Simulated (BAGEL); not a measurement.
# AlGeH4Cl (SMILES [Cl][AlH][GeH3]), step by step

Aim: a single-point energy (HF/6-31G*), then a single-point energy (NEVPT2(2,2)/6-31G*), then the energy (CASPT2(2,2)/6-31G*) of AlGeH4Cl. 

The calculation is run with BAGEL 1.2.2.

2 further runs of the same task are left out: 2 set aside as unsound or not needed.

**1. The molecule**

AlGeH4Cl: 7 atoms, total charge 0, spin state singlet. SMILES: `[Cl][AlH][GeH3]`. One bond was lengthened or shortened from a relaxed shape.

Bond lengths: Cl1–Al2 2.102 Å, Al2–Ge3 2.467 Å, Al2–H4 1.580 Å, Ge3–H5 1.540 Å, Ge3–H6 1.309 Å, Ge3–H7 1.540 Å. Angles: Cl1–Al2–Ge3 116.8°, Cl1–Al2–H4 116.5°, Ge3–Al2–H4 126.7°, Al2–Ge3–H5 111.0°, Al2–Ge3–H6 111.0°, Al2–Ge3–H7 112.3°, H5–Ge3–H6 107.2°, H5–Ge3–H7 107.6°, H6–Ge3–H7 107.6°.

**2. The energy at HF/6-31G(d) (density fitting with svp-jkfit, spherical functions) (run 1)**

hf.json reads:

```json
{ "bagel": [

{
  "title": "molecule",
  "basis": "6-31gs.json",
  "df_basis": "svp-jkfit",
  "angstrom": true,
  "geometry": [
    { "atom": "Cl", "xyz": [   -2.596053,   -1.382228,    0.024596 ] },
    { "atom": "Al", "xyz": [   -0.522153,   -1.169728,    0.295996 ] },
    { "atom": "Ge", "xyz": [    0.404347,    1.104772,    0.058196 ] },
    { "atom": "H", "xyz": [    0.282747,   -2.487028,    0.631496 ] },
    { "atom": "H", "xyz": [    0.128947,    1.667472,   -1.348404 ] },
    { "atom": "H", "xyz": [   -0.144000,    1.926400,    0.916800 ] },
    { "atom": "H", "xyz": [    1.926947,    1.142272,    0.284596 ] }
  ]
},
{ "title": "hf" },
{ "title": "print", "file": "orbitals.molden", "orbitals": true }

]}
```

The basis set 6-31G* is read from a file made from the Basis Set Exchange's data (not shown).

On the command line:

```
$ BAGEL_NUM_THREADS=1 BAGEL hf.json > hf.out
```

Log:

```text
* using 1 threads per process

  ===============================================================
  ===============================================================

  *** Geometry ***

  { "atom" : "Cl", "xyz" : [     -4.905829,     -2.612032,      0.046480 ] },
  { "atom" : "Al", "xyz" : [     -0.986726,     -2.210466,      0.559351 ] },
  { "atom" : "Ge", "xyz" : [      0.764105,      2.087717,      0.109975 ] },
  { "atom" : "H", "xyz" : [      0.534314,     -4.699802,      1.193354 ] },
  { "atom" : "H", "xyz" : [      0.243675,      3.151065,     -2.548114 ] },
  { "atom" : "H", "xyz" : [     -0.272121,      3.640368,      1.732501 ] },
  { "atom" : "H", "xyz" : [      3.641402,      2.158581,      0.537808 ] },

  Number of auxiliary basis functions:      594

  Since a DF basis is specified, we compute 2- and 3-index integrals:
    o Being stored without compression. Storage requirement is 0.027 GB

  Number of basis functions:       76
  Number of electrons      :       66

    * METHOD: MOLECULE                             0.41

  *** RHF ***

  === Nuclear Repulsion ===
   278.7698767535

      * DIIS with orbital gradients will be used.

  === RHF iteration (6-31gs.json) ===
      0      -2778.76938259          0.00701721           0.14
      1      -2778.81889449          0.00236601           0.13
      2      -2778.82422788          0.00080111           0.13
      3      -2778.82488267          0.00015492           0.13
      4      -2778.82489511          0.00005372           0.13
      5      -2778.82489688          0.00000748           0.13
      6      -2778.82489695          0.00000221           0.13
      7      -2778.82489696          0.00000068           0.13
      8      -2778.82489696          0.00000014           0.13
      9      -2778.82489696          0.00000006           0.13
     10      -2778.82489696          0.00000002           0.13
     11      -2778.82489696          0.00000001           0.13
    * SCF iteration converged.

    * Permanent dipole moment:
           (   -0.619852,    -0.143507,    -0.195916) a.u.

    * METHOD: HF                                   1.91

    * METHOD: PRINT                                0.01

  ===============================================================
```

It took 2.5 s on 1 thread of Arm Neoverse V2, shared host; peak memory 0.15 GiB.

**3. The energy at NEVPT2(2,2)/6-31G(d) (density fitting with svp-jkfit, spherical functions) (run 2)**

input.json reads:

```json
{ "bagel": [

{
  "title": "molecule",
  "basis": "6-31gs.json",
  "df_basis": "svp-jkfit",
  "angstrom": true,
  "geometry": [
    { "atom": "Cl", "xyz": [      -2.596053,      -1.382228,       0.024596 ] },
    { "atom": "Al", "xyz": [      -0.522153,      -1.169728,       0.295996 ] },
    { "atom": "Ge", "xyz": [       0.404347,       1.104772,       0.058196 ] },
    { "atom": "H", "xyz": [       0.282747,      -2.487028,       0.631496 ] },
    { "atom": "H", "xyz": [       0.128947,       1.667472,      -1.348404 ] },
    { "atom": "H", "xyz": [      -0.144000,       1.926400,       0.916800 ] },
    { "atom": "H", "xyz": [       1.926947,       1.142272,       0.284596 ] }
  ]
},

{ "title": "hf" },

{ "title": "nevpt2", "nstate": 1, "nact": 2, "nclosed": 32, "active": [26, 47], "maxiter": 200, "natocc": true, "ncore": 19 },

{ "title": "print", "file": "orbitals.molden", "orbitals": true }

]}
```

The basis set 6-31G* is read from a file made from the Basis Set Exchange's data (not shown).

On the command line:

```
$ BAGEL_NUM_THREADS=1 BAGEL input.json > input.out
```

Log:

```text
* using 1 threads per process

  ===============================================================
  ===============================================================

  *** Geometry ***

  { "atom" : "Cl", "xyz" : [     -4.905829,     -2.612032,      0.046480 ] },
  { "atom" : "Al", "xyz" : [     -0.986726,     -2.210466,      0.559351 ] },
  { "atom" : "Ge", "xyz" : [      0.764105,      2.087717,      0.109975 ] },
  { "atom" : "H", "xyz" : [      0.534314,     -4.699802,      1.193354 ] },
  { "atom" : "H", "xyz" : [      0.243675,      3.151065,     -2.548114 ] },
  { "atom" : "H", "xyz" : [     -0.272121,      3.640368,      1.732501 ] },
  { "atom" : "H", "xyz" : [      3.641402,      2.158581,      0.537808 ] },

  Number of auxiliary basis functions:      594

  Since a DF basis is specified, we compute 2- and 3-index integrals:
    o Being stored without compression. Storage requirement is 0.027 GB

  Number of basis functions:       76
  Number of electrons      :       66

    * METHOD: MOLECULE                             0.41

  *** RHF ***

  === Nuclear Repulsion ===
   278.7698767535

      * DIIS with orbital gradients will be used.

  === RHF iteration (6-31gs.json) ===
      0      -2778.76938259          0.00701721           0.14
      1      -2778.81889449          0.00236601           0.13
      2      -2778.82422788          0.00080111           0.14
      3      -2778.82488267          0.00015492           0.13
      4      -2778.82489511          0.00005372           0.13
      5      -2778.82489688          0.00000748           0.13
      6      -2778.82489695          0.00000221           0.13
      7      -2778.82489696          0.00000068           0.13
      8      -2778.82489696          0.00000014           0.13
      9      -2778.82489696          0.00000006           0.13
     10      -2778.82489696          0.00000002           0.13
     11      -2778.82489696          0.00000001           0.13
    * SCF iteration converged.

    * Permanent dipole moment:
           (   -0.619852,    -0.143507,    -0.195916) a.u.

    * METHOD: HF                                   1.93

    * freezing 19 orbitals
  ---------------------------
      CASSCF calculation
  ---------------------------

    ==== Active orbitals : =====
         Orbital 26
         Orbital 47
    ============================

    * nstate   :      1
    * nclosed  :     32
    * nact     :      2
    * nvirt    :     42
  === CASSCF iteration (6-31gs.json) ===

    * Using the second-order algorithm

      0  0     -2778.82510749     3.73e-05      0.04

      1  0     -2778.82915338     3.92e-04      0.50

      2  0     -2778.83535681     1.07e-03      0.58

      3  0     -2778.83673169     1.42e-04      0.66

      4  0     -2778.83676314     5.36e-05      0.64

      5  0     -2778.83676490     1.93e-05      0.69

      6  0     -2778.83676504     6.29e-06      0.68

      7  0     -2778.83676505     1.96e-06      0.69

      8  0     -2778.83676505     6.02e-07      0.68

      9  0     -2778.83676505     1.84e-07      0.69

     10  0     -2778.83676505     5.58e-08      0.65

     11  0     -2778.83676505     1.69e-08      0.60

     12  0     -2778.83676505     5.13e-09      0.54

    * Second-order optimization converged. *

     guess   0:   closed 1.                   open ..

  === FCI iteration ===

      0  0     -2778.82477062     7.28e-02      0.00
      1  0     -2778.83674123     2.45e-03      0.00
      2  0 *   -2778.83676505     4.04e-16      0.00

     * ci vector, state   0, <S^2> = 0.0000
       2.     0.9966256129
       .2    -0.0820815913

  === DF-NEVPT2 calculation ===

    * 3-index integral transformation done
    * assembly done

      NEVPT2 correlation energy:   -0.4098316980      0.10

          (+0)     -0.3817374362
          (+0)'    -0.0038706252
          (+1)     -0.0057075169
          (+1)'    -0.0000000000
          (+2)     -0.0001993638
          (-1)     -0.0142372180
          (-1)'     0.0000000000
          (-2)     -0.0040795379

      NEVPT2 total energy:       -2779.2465967504

    * METHOD: NEVPT2                               8.24

    * METHOD: PRINT                                0.01

  ===============================================================
```

Wall time 11 s (1 thread of Arm Neoverse V2, shared host); peak memory 0.15 GiB.

**4. The energy at CASPT2(2,2)/6-31G(d) (density fitting with svp-jkfit, spherical functions) (run 3)**

input.json reads:

```json
{ "bagel" : [

{
  "title" : "molecule",
  "basis" : "6-31gs.json",
  "df_basis" : "svp-jkfit",
  "angstrom" : "true",
  "geometry" : [
    { "atom" : "Cl", "xyz" : [   -2.596053,   -1.382228,    0.024596 ] },
    { "atom" : "Al", "xyz" : [   -0.522153,   -1.169728,    0.295996 ] },
    { "atom" : "Ge", "xyz" : [    0.404347,    1.104772,    0.058196 ] },
    { "atom" : "H", "xyz" : [    0.282747,   -2.487028,    0.631496 ] },
    { "atom" : "H", "xyz" : [    0.128947,    1.667472,   -1.348404 ] },
    { "atom" : "H", "xyz" : [   -0.144000,    1.926400,    0.916800 ] },
    { "atom" : "H", "xyz" : [    1.926947,    1.142272,    0.284596 ] }
  ]
},
{
  "title" : "hf"
},
{
  "title" : "casscf",
  "nstate" : 1,
  "nact" : 2,
  "nclosed" : 32,
  "active" : [26, 47],
  "maxiter" : 200,
  "natocc" : "true"
},
{
  "title" : "print",
  "file" : "orbitals.molden",
  "orbitals" : "true"
},
{
  "title" : "smith",
  "method" : "caspt2",
  "ms" : "true",
  "xms" : "true",
  "sssr" : "true",
  "shift" : 0.2,
  "shift_imag" : "true",
  "ncore" : 19
}

]}
```

The basis set 6-31G* is read from a file made from the Basis Set Exchange's data (not shown).

On the command line:

```
$ BAGEL_NUM_THREADS=1 BAGEL input.json > input.out
```

Log:

```text
* using 1 threads per process

  ===============================================================
  ===============================================================

  *** Geometry ***

  { "atom" : "Cl", "xyz" : [     -4.905829,     -2.612032,      0.046480 ] },
  { "atom" : "Al", "xyz" : [     -0.986726,     -2.210466,      0.559351 ] },
  { "atom" : "Ge", "xyz" : [      0.764105,      2.087717,      0.109975 ] },
  { "atom" : "H", "xyz" : [      0.534314,     -4.699802,      1.193354 ] },
  { "atom" : "H", "xyz" : [      0.243675,      3.151065,     -2.548114 ] },
  { "atom" : "H", "xyz" : [     -0.272121,      3.640368,      1.732501 ] },
  { "atom" : "H", "xyz" : [      3.641402,      2.158581,      0.537808 ] },

  Number of auxiliary basis functions:      594

  Since a DF basis is specified, we compute 2- and 3-index integrals:
    o Being stored without compression. Storage requirement is 0.027 GB

  Number of basis functions:       76
  Number of electrons      :       66

    * METHOD: MOLECULE                             0.41

  *** RHF ***

  === Nuclear Repulsion ===
   278.7698767535

      * DIIS with orbital gradients will be used.

  === RHF iteration (6-31gs.json) ===
      0      -2778.76938259          0.00701721           0.14
      1      -2778.81889449          0.00236601           0.13
      2      -2778.82422788          0.00080111           0.13
      3      -2778.82488267          0.00015492           0.13
      4      -2778.82489511          0.00005372           0.13
      5      -2778.82489688          0.00000748           0.13
      6      -2778.82489695          0.00000221           0.13
      7      -2778.82489696          0.00000068           0.13
      8      -2778.82489696          0.00000014           0.13
      9      -2778.82489696          0.00000006           0.13
     10      -2778.82489696          0.00000002           0.13
     11      -2778.82489696          0.00000001           0.13
    * SCF iteration converged.

    * Permanent dipole moment:
           (   -0.619852,    -0.143507,    -0.195916) a.u.

    * METHOD: HF                                   1.93

  ---------------------------
      CASSCF calculation
  ---------------------------

    ==== Active orbitals : =====
         Orbital 26
         Orbital 47
    ============================

    * nstate   :      1
    * nclosed  :     32
    * nact     :      2
    * nvirt    :     42
  === CASSCF iteration (6-31gs.json) ===

    * Using the second-order algorithm

      0  0     -2778.82510749     3.73e-05      0.04

      1  0     -2778.82915338     3.92e-04      0.50

      2  0     -2778.83535681     1.07e-03      0.58

      3  0     -2778.83673169     1.42e-04      0.66

      4  0     -2778.83676314     5.36e-05      0.65

      5  0     -2778.83676490     1.93e-05      0.68

      6  0     -2778.83676504     6.29e-06      0.68

      7  0     -2778.83676505     1.96e-06      0.69

      8  0     -2778.83676505     6.02e-07      0.67

      9  0     -2778.83676505     1.84e-07      0.68

     10  0     -2778.83676505     5.58e-08      0.65

     11  0     -2778.83676505     1.69e-08      0.59

     12  0     -2778.83676505     5.13e-09      0.55

    * Second-order optimization converged. *

     guess   0:   closed 1.                   open ..

  === FCI iteration ===

      0  0     -2778.82477062     7.28e-02      0.00
      1  0     -2778.83674123     2.45e-03      0.00
      2  0 *   -2778.83676505     4.04e-16      0.00

     * ci vector, state   0, <S^2> = 0.0000
       2.     0.9966256129
       .2    -0.0820815913

    * METHOD: CASSCF                               7.92

    * METHOD: PRINT                                0.01

  === SMITH program ===

    * freezing 19 orbitals

    * Approximate memory requirement for SMITH calulation per MPI process:
      o Storage requirement for T-amplitude, lambda, and residual is 0.01 GB
      o Storage requirement for MO integrals is 0.00 GB
    * Calculating and saving rdm4f

    * Zeroth order energy : state  0       -1.0946290998

    * CASPT2 iteration is performed using orthogonal basis

      -------------------------------------------  CASPT2 iteration  ---------------------------------------------------
       #      aibj      arbs      arbi      airj      risj      airs      arst      rist         Etot      error   time
      ------------------------------------------------------------------------------------------------------------------

       0  -0.38094  -0.00510  -0.01462  -0.00656  -0.00030  -0.00355  -0.00000  -0.00000   -0.4110751  0.0016638   0.05
       1  -0.38132  -0.00518  -0.01477  -0.00685  -0.00036  -0.00379   0.00000  -0.00000   -0.4122721  0.0004642   0.05
       2  -0.38134  -0.00518  -0.01479  -0.00688  -0.00036  -0.00380  -0.00000  -0.00000   -0.4123591  0.0001412   0.05
       3  -0.38134  -0.00518  -0.01480  -0.00688  -0.00036  -0.00381  -0.00000  -0.00000   -0.4123660  0.0000402   0.05
       4  -0.38134  -0.00518  -0.01480  -0.00688  -0.00036  -0.00381   0.00000  -0.00000   -0.4123667  0.0000106   0.05
       5  -0.38134  -0.00518  -0.01480  -0.00688  -0.00036  -0.00381  -0.00000  -0.00000   -0.4123667  0.0000025   0.05
       6  -0.38134  -0.00518  -0.01480  -0.00688  -0.00036  -0.00381  -0.00000   0.00000   -0.4123667  0.0000007   0.05

      ------------------------------------------------------------------------------------------------------------------

    * CASPT2 energy : state  0    -2779.2513320515
        w/o shift correction      -2779.2491317905
        reference weight              0.8868555518

    * METHOD: SMITH                                0.64

  ===============================================================
```

Run time: 11 s. Hardware: 1 thread of Arm Neoverse V2, shared host; peak memory 0.15 GiB.

**5. Outcome**

```
                               quantity           value
         run 1, HF/6-31G*: total energy  -2778.82490 Eh
        run 1, HF/6-31G*: dipole moment          1.69 D
          run 1, HF/6-31G*: HOMO energy       -10.28 eV
          run 1, HF/6-31G*: LUMO energy         0.84 eV
        run 1, HF/6-31G*: HOMO–LUMO gap        11.12 eV
run 2, NEVPT2(2,2)/6-31G*: total energy  -2779.24660 Eh
run 3, CASPT2(2,2)/6-31G*: total energy  -2779.25133 Eh
```
